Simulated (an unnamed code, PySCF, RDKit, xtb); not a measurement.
# Which structure has the formula CHBrClF?, part 2 of 2

Given the formula CHBrClF and nothing else, which arrangement of the atoms is the most stable in the gas at 200 K, and what are its properties?

xtb, the unnamed code and PySCF; isolated molecules. The steps go on from the part before.

## Step 13: Frequencies after a tight-binding relaxation (GFN2-xTB)

The input, start.xyz:

```xyz
5
c636a
C     -1.076973     0.629063     1.997585
Br     0.409071    -0.613938     1.831132
Cl    -2.634717    -0.193306     1.944392
F     -0.960465     1.297403     3.153225
H     -1.013191     1.321893     1.157884
```

Launch:

```
$ xtb start.xyz --gfn 2 --ohess tight
```

Log, cut to the lines that bear on the results:

```text
* xtb version 6.7.1
[...]
          :  # basis functions                  29          :
[...]
          :  # electrons                        26          :
[...]
          :  Hamiltonian                  GFN2-xTB          :
[...]
          :  net charge                          0          :
          :  unpaired electrons                  0          :
[...]
   *** convergence criteria satisfied after 15 iterations ***
[...]
   *** GEOMETRY OPTIMIZATION CONVERGED AFTER 7 ITERATIONS ***
[...]
   *** convergence criteria satisfied after 3 iterations ***
[...]
         ::                     SUMMARY                     ::
         :::::::::::::::::::::::::::::::::::::::::::::::::::::
         :: total energy             -15.995923472307 Eh    ::
         :: gradient norm              0.000106041161 Eh/a0 ::
         :: HOMO-LUMO gap              4.727937873827 eV    ::
         ::.................................................::
         :: SCC energy               -16.031790720308 Eh    ::
         :: -> isotropic ES            0.019588106803 Eh    ::
         :: -> anisotropic ES          0.001368579491 Eh    ::
         :: -> anisotropic XC         -0.008602082853 Eh    ::
         :: -> dispersion             -0.003009442649 Eh    ::
         :: repulsion energy           0.035867248001 Eh    ::
         :: add. restraining           0.000000000000 Eh    ::
         :: total charge              -0.000000000000 e     ::
         :::::::::::::::::::::::::::::::::::::::::::::::::::::
[...]
        13        2.0000           -0.4492627             -12.2251 (HOMO)
        14                         -0.2755141              -7.4971 (LUMO)
[...]
     #   Z          covCN         q      C6AA      α(0)
     1   6          3.510     0.271    17.662     6.215
     2  35          1.159    -0.083   187.328    22.068
     3  17          1.090    -0.117   102.814    15.513
     4   9          0.879    -0.173    10.950     3.910
     5   1          0.925     0.102     1.768     2.080
[...]
          | TOTAL ENERGY              -15.995923472362 Eh   |
          | TOTAL ENTHALPY            -15.971256938261 Eh   |
          | TOTAL FREE ENERGY         -16.006329672951 Eh   |
          | GRADIENT NORM               0.000106054246 Eh/α |
[...]
```

Hardware: 1 thread of Arm Neoverse V1, shared host.

## Step 14: Electronic excitations (TD-B3LYP/def2-SVPD)

An in-house driver calls PySCF's response routines at TD-B3LYP/def2-SVPD; it has no typed input.

Log:

```text
coarse grid: 26600 points
cycle   1  E = -3172.3172848956  dE = -6.252e-01  |g| = 5.810e-01  |ddm| = 2.664e+00
cycle   2  E = -3172.1639511659  dE =  1.533e-01  |g| = 1.054e+00  |ddm| = 1.412e+00
cycle   3  E = -3172.3881860566  dE = -2.242e-01  |g| = 5.132e-02  |ddm| = 9.269e-01
cycle   4  E = -3172.3884283204  dE = -2.423e-04  |g| = 2.276e-02  |ddm| = 6.739e-02
cycle   5  E = -3172.3885257740  dE = -9.745e-05  |g| = 8.703e-03  |ddm| = 3.481e-02
cycle   6  E = -3172.3885416769  dE = -1.590e-05  |g| = 1.790e-03  |ddm| = 9.177e-03
cycle   7  E = -3172.3885423937  dE = -7.169e-07  |g| = 3.566e-04  |ddm| = 2.496e-03
final grid: 53008 points
cycle   8  E = -3172.3885202540  dE =  2.589e-09  |g| = 4.535e-04  |ddm| = 1.599e-03
cycle   9  E = -3172.3885202223  dE =  3.164e-08  |g| = 5.927e-04  |ddm| = 1.370e-03
cycle  10  E = -3172.3885203089  dE = -8.661e-08  |g| = 5.843e-05  |ddm| = 7.289e-04
cycle  11  E = -3172.3885203098  dE = -8.245e-10  |g| = 9.337e-06  |ddm| = 7.078e-05
converged SCF energy = -3172.3885203098

Static polarisability (au): isotropic 51.665, principal 42.125 47.420 65.450

Singlet excitations
state   eV       nm        f      main configurations
  1   5.7409    216.0   0.00925   H->L 0.97
  2   5.8613    211.5   0.00055   H-1->L 0.99
  3   6.6808    185.6   0.03155   H-2->L 0.92
  4   7.0700    175.4   0.01452   H-3->L 0.91
  5   7.2788    170.3   0.00552   H->L+1 0.93
  6   7.4916    165.5   0.00979   H-1->L+1 0.96
  7   7.8247    158.5   0.03314   H->L+2 0.83, H-2->L+1 0.15
  8   7.9404    156.1   0.04302   H-2->L+1 0.74, H->L+2 0.14

Triplet excitations (Tamm-Dancoff, eV): 5.0700 5.2181 6.0169
```

Hardware: 1 thread of Arm Neoverse V1, shared host.

The roots found:

```tsv
excited state	energy (eV)	strength
1	5.741	0.0092
2	5.861	0.0006
3	6.681	0.0316
4	7.070	0.0145
5	7.279	0.0055
6	7.492	0.0098
7	7.825	0.0331
8	7.940	0.0430
```

## Step 15: NMR shieldings (GIAO PBE0/pcSseg-1)

An in-house driver calls PySCF's response routines at GIAO PBE0/pcSseg-1; it has no typed input.

Log:

```text
coarse grid: 26600 points
cycle   1  E = -3171.9095269023  dE = -7.296e-01  |g| = 8.957e-01  |ddm| = 2.094e+00
cycle   2  E = -3171.7836542511  dE =  1.259e-01  |g| = 1.076e+00  |ddm| = 9.921e-01
cycle   3  E = -3171.9850886215  dE = -2.014e-01  |g| = 2.331e-01  |ddm| = 7.489e-01
cycle   4  E = -3171.9946685878  dE = -9.580e-03  |g| = 5.050e-02  |ddm| = 1.609e-01
cycle   5  E = -3171.9949421357  dE = -2.735e-04  |g| = 1.079e-02  |ddm| = 4.501e-02
cycle   6  E = -3171.9949618977  dE = -1.976e-05  |g| = 3.546e-03  |ddm| = 1.276e-02
cycle   7  E = -3171.9949643431  dE = -2.445e-06  |g| = 8.026e-04  |ddm| = 3.032e-03
final grid: 53008 points
cycle   8  E = -3171.9949584719  dE =  3.046e-08  |g| = 1.011e-03  |ddm| = 1.982e-03
cycle   9  E = -3171.9949583714  dE =  1.005e-07  |g| = 1.291e-03  |ddm| = 2.076e-03
cycle  10  E = -3171.9949586624  dE = -2.910e-07  |g| = 1.197e-04  |ddm| = 1.068e-03
cycle  11  E = -3171.9949586652  dE = -2.846e-09  |g| = 1.192e-05  |ddm| = 1.179e-04
cycle  12  E = -3171.9949586653  dE = -2.592e-11  |g| = 3.309e-06  |ddm| = 1.401e-05
converged SCF energy = -3171.9949586653

GIAO shielding tensors (ppm)
atom      isotropic    diamagn.    paramagn.     s11        s22        s33       span
  0 C       62.131     243.897    -181.766     22.476     71.401     92.516     70.040
  1 Br    1685.286    3121.472   -1436.187    820.111   1353.473   2882.272   2062.161
  2 Cl     575.540    1144.144    -568.604    252.780    507.693    966.147    713.368
  3 F      260.187     464.596    -204.408    154.578    302.298    323.686    169.108
  4 H       23.716      27.586      -3.870     19.820     23.498     27.829      8.009
```

Hardware: 1 thread of Arm Neoverse V1, shared host.

Isotropic shieldings, averaged over atoms that the bond graph makes equivalent (absolute, not shifts; non-relativistic, which misses 10 ppm and more beside bromine and heavier atoms):

```tsv
atoms	shielding (ppm)
C1	62.1
Br2	1685.3
Cl3	575.5
F4	260.2
H5	23.72
```

## Step 16: The cation at the same geometry (PBE0/def2-TZVPD)

The input, input.yaml:

```yaml
crystal:
  periodic: [false, false, false]
  atoms:
    - {symbol: C, position_ang: [-1.076973, 0.629063, 1.997585]}
    - {symbol: Br, position_ang: [0.409071, -0.613938, 1.831132]}
    - {symbol: Cl, position_ang: [-2.634717, -0.193306, 1.944392]}
    - {symbol: F, position_ang: [-0.960465, 1.297403, 3.153225]}
    - {symbol: H, position_ang: [-1.013191, 1.321893, 1.157884]}
basis:
  gaussian: {orbitals: def2-TZVPD}
total_charge: 1
magnetization: {spin_polarized: true, initial_magnetization: 1}
hamiltonian: {xc: pbe0}
```

Launch:

```
$ dft run input.yaml --threads 1 --pin off --max-ram 2610MiB --events-out events.jsonl --progress --plain --runs-dir runs
```

Log:

```text
Warning: RAYON_NUM_THREADS=1 ignored (pool sized by the plan → 1); use --threads N
[... 2 set-up lines as earlier in the session ...]
  parameter a = 0.25
  parameter kappa = 0.804
  parameter beta = 0.06672455060314922
  exchange = (1 - a)*pbe_x(kappa = kappa, mu = beta*pi^2/3) + a*exact_x
  correlation = pbe_c(beta = beta)
1202 factors; their error is unknown
mean field evaluation 1: about -86305.8197 eV, gradient 4.5e1 eV
mean field evaluation 2: about -86263.4862 eV, gradient 1.1e2 eV
mean field evaluation 4: about -86312.8058 eV, gradient 1.2e1 eV
mean field evaluation 8: about -86313.5414 eV, gradient 1.8e-1 eV
mean field evaluation 16: about -86313.8951 eV, gradient 4.4e-2 eV
mean field evaluation 32: about -86313.8952 eV, gradient 5.6e-5 eV
mean field -86313.89524863 eV, -3171.9771447278 hartree, gradient 1.1e-5 eV, S^2 0.756023; 4 other end points of the search recorded, 0 dependent functions left out
reference -86313.89528234 eV, -3171.9771459666 hartree; 34, 33 occupied and 155, 156 virtual orbitals, 1202 factors
Total energy: -86313.89528234 eV, -3171.9771459666 hartree
```

It took 53 s on 1 thread of Arm Neoverse V1, shared host; peak memory 0.92 GiB.

Difference from the parent: 10.99 eV.

## Step 17: The anion at the same geometry (PBE0/def2-TZVPD)

The input, input.yaml:

```yaml
crystal:
  periodic: [false, false, false]
  atoms:
    - symbol: C
      position_ang: [-1.076973, 0.629063, 1.997585]
    - symbol: Br
      position_ang: [0.409071, -0.613938, 1.831132]
    - symbol: Cl
      position_ang: [-2.634717, -0.193306, 1.944392]
    - symbol: F
      position_ang: [-0.960465, 1.297403, 3.153225]
    - symbol: H
      position_ang: [-1.013191, 1.321893, 1.157884]
basis:
  gaussian:
    orbitals: def2-TZVPD
total_charge: -1
magnetization:
  spin_polarized: true
  initial_magnetization: 1
hamiltonian:
  xc: pbe0
scf:
  lower_state_search: "off"
```

Launch:

```
$ dft run input.yaml --threads 1 --pin off --max-ram 2610MiB --events-out events.jsonl --progress --plain --runs-dir runs
```

Log, cut to the lines that bear on the results:

```text
Warning: RAYON_NUM_THREADS=1 ignored (pool sized by the plan → 1); use --threads N
[... 2 set-up lines as earlier in the session ...]
[...]
1202 factors; their error is unknown
[...]
mean field -86324.45479786 eV, -3172.3652010044 hartree, gradient 3.6e-6 eV, S^2 0.752527; 0 other end points of the search recorded, 0 dependent functions left out
reference -86324.45483582 eV, -3172.3652023992 hartree; 35, 34 occupied and 154, 155 virtual orbitals, 1202 factors
Total energy: -86324.45483582 eV, -3172.3652023992 hartree
Checks for a lower state left out: stability, starts, cluster_reference, orbital_swaps, neighbouring_geometries, increment
```

Wall time 14 s (1 thread of Arm Neoverse V1, shared host); peak memory 0.53 GiB.

Parent less the species with the added electron: -0.43 eV. The extra electron isn't bound at this geometry, so the number measures the basis, not the molecule.

## Step 18: The triplet at the same geometry (PBE0/def2-TZVPD)

The input, input.yaml:

```yaml
crystal:
  periodic: [false, false, false]
  atoms:
    - {symbol: C, position_ang: [-1.076973, 0.629063, 1.997585]}
    - {symbol: Br, position_ang: [0.409071, -0.613938, 1.831132]}
    - {symbol: Cl, position_ang: [-2.634717, -0.193306, 1.944392]}
    - {symbol: F, position_ang: [-0.960465, 1.297403, 3.153225]}
    - {symbol: H, position_ang: [-1.013191, 1.321893, 1.157884]}
basis:
  gaussian:
    orbitals: def2-TZVPD
magnetization:
  spin_polarized: true
  initial_magnetization: 2
hamiltonian:
  xc: pbe0
```

Launch:

```
$ dft run input.yaml --threads 1 --pin off --max-ram 2610MiB --events-out events.jsonl --progress --plain --runs-dir runs
```

Log, cut to the lines that bear on the results:

```text
Warning: RAYON_NUM_THREADS=1 ignored (pool sized by the plan → 1); use --threads N
[... 7 set-up lines as earlier in the session ...]
1202 factors; their error is unknown
mean field evaluation 1: about -86317.3079 eV, gradient 2.2e1 eV
mean field evaluation 2: about -86314.9264 eV, gradient 3.2e1 eV
mean field evaluation 4: about -86319.1847 eV, gradient 3.6e0 eV
mean field evaluation 8: about -86319.2808 eV, gradient 1.6e-1 eV
mean field evaluation 16: about -86319.6307 eV, gradient 1.8e-2 eV
mean field evaluation 32: about -86319.6309 eV, gradient 4.7e-5 eV
mean field -86319.63085691 eV, -3172.1879244441 hartree, gradient 1.0e-5 eV, S^2 2.006380; 4 other end points of the search recorded, 0 dependent functions left out
reference -86319.63091039 eV, -3172.1879264097 hartree; 35, 33 occupied and 154, 156 virtual orbitals, 1202 factors
Total energy: -86319.63091039 eV, -3172.1879264097 hartree
```

Wall time 54 s (1 thread of Arm Neoverse V1, shared host); peak memory 0.93 GiB.

It lies 5.25 eV above the singlet.

## Step 19: Stability of the closed-shell solution (PBE0/def2-SVP)

The input, calc.py:

```python
# F[C@H](Cl)Br
from pyscf import gto, dft

mol = gto.Mole()
mol.atom = [
    ('C', (-1.076973, 0.629063, 1.997585)),
    ('Br', (0.409071, -0.613938, 1.831132)),
    ('Cl', (-2.634717, -0.193306, 1.944392)),
    ('F', (-0.960465, 1.297403, 3.153225)),
    ('H', (-1.013191, 1.321893, 1.157884)),
]
mol.max_memory = 1860
mol.basis = 'def2-svp'
mol.charge = 0
mol.verbose = 3
mol.build()

ks = dft.RKS(mol, xc='pbe0')
ks = ks.density_fit(auxbasis='def2-universal-jkfit')
ks.max_cycle = 100
ks.grids.level = 3
ks.kernel()
if not ks.converged:
    ks = ks.newton().run(ks.mo_coeff, ks.mo_occ)

e_final = ks.e_tot
print('E(%s) = %.9f' % ('PBE0', e_final))
mo_i, mo_e, stable_i, stable_e = ks.stability(internal=True, external=True, return_status=True)
print('stable: internal', stable_i, 'external', stable_e)
```

Launch:

```
$ OMP_NUM_THREADS=1 python calc.py
```

Log:

```text
converged SCF energy = -3171.7376849434
E(PBE0) = -3171.737684943
<class 'pyscf.df.df_jk.DFRKS'> wavefunction is stable in the internal stability analysis
<class 'pyscf.df.df_jk.DFRKS'> wavefunction is stable in the real -> complex stability analysis
<class 'pyscf.df.df_jk.DFRKS'> wavefunction is stable in the RHF/RKS -> UHF/UKS stability analysis
stable: internal True external True
```

Hardware: 1 thread of Arm Neoverse V1, shared host.

## Step 20: What came out

What follows sums up all 2 parts.

| quantity | value |
| --- | --- |
| lowest structure found | F[C@H](Cl)Br, singlet, C1 |
| next finalist | [C][BrH]([F])[Cl] ‡, singlet, 223.3 kcal/mol higher in G |
| share at equilibrium, among the finalists | 100.0 % |
| funnel | 7 starts, 6 minima at GFN2-xTB, 5 screening runs, 3 relaxed, 2 ranked |
| harmonic wavenumbers, lowest and highest (PBE0-D3(BJ)/pcseg-1) | 225 and 3198 cm⁻¹ |
| rotational constants, same geometry | 0.2159, 0.06606, 0.05222 cm⁻¹ |
| dipole moment (PBE0/def2-TZVPD) | 1.20 D |
| HOMO energy (PBE0/def2-TZVPD) | -8.66 eV |
| LUMO energy (PBE0/def2-TZVPD) | -1.21 eV |
| HOMO–LUMO gap (PBE0/def2-TZVPD) | 7.45 eV |
| lowest excitation (TD-B3LYP/def2-SVPD) | 5.74 eV (f = 0.009) |
| strongest of the states computed, same level | 7.94 eV (f = 0.043) |
| lowest triplet excitation, same level, Tamm-Dancoff | 5.07 eV |
| vertical ionisation energy | 10.99 eV |
| vertical electron affinity | -0.43 eV (unbound: the value depends on the basis) |
| vertical triplet less singlet | +5.25 eV |

In words: The lowest structure found is `F[C@H](Cl)Br`. Among the finalists first place is clear (223.3 kcal/mol); structures outside the list aren't covered. GFN2-xTB, HF/STO-3G, r2SCAN-D4/def2-SVP, PBE0-D3(BJ)/pcseg-1, HF/def2-TZVP and MP2/def2-TZVP already put its bonding pattern lowest among the structures in one piece. A large T1 diagnostic among the finalists warns that one reference determinant may not suffice. It concerns: the finalist [C][BrH]([F])[Cl] ‡ (singlet). A candidate that fell apart on refinement lay below the next finalist; fragments are not ranked, and their entropy would favour them further. The search is not exhaustive (a finite list of starts, one conformer a finalist), so a lower isomer can't be ruled out.

‡ marks the bonded skeleton alone, with all bonds drawn single: no Lewis structure was assigned that passes a check against the bond lengths.
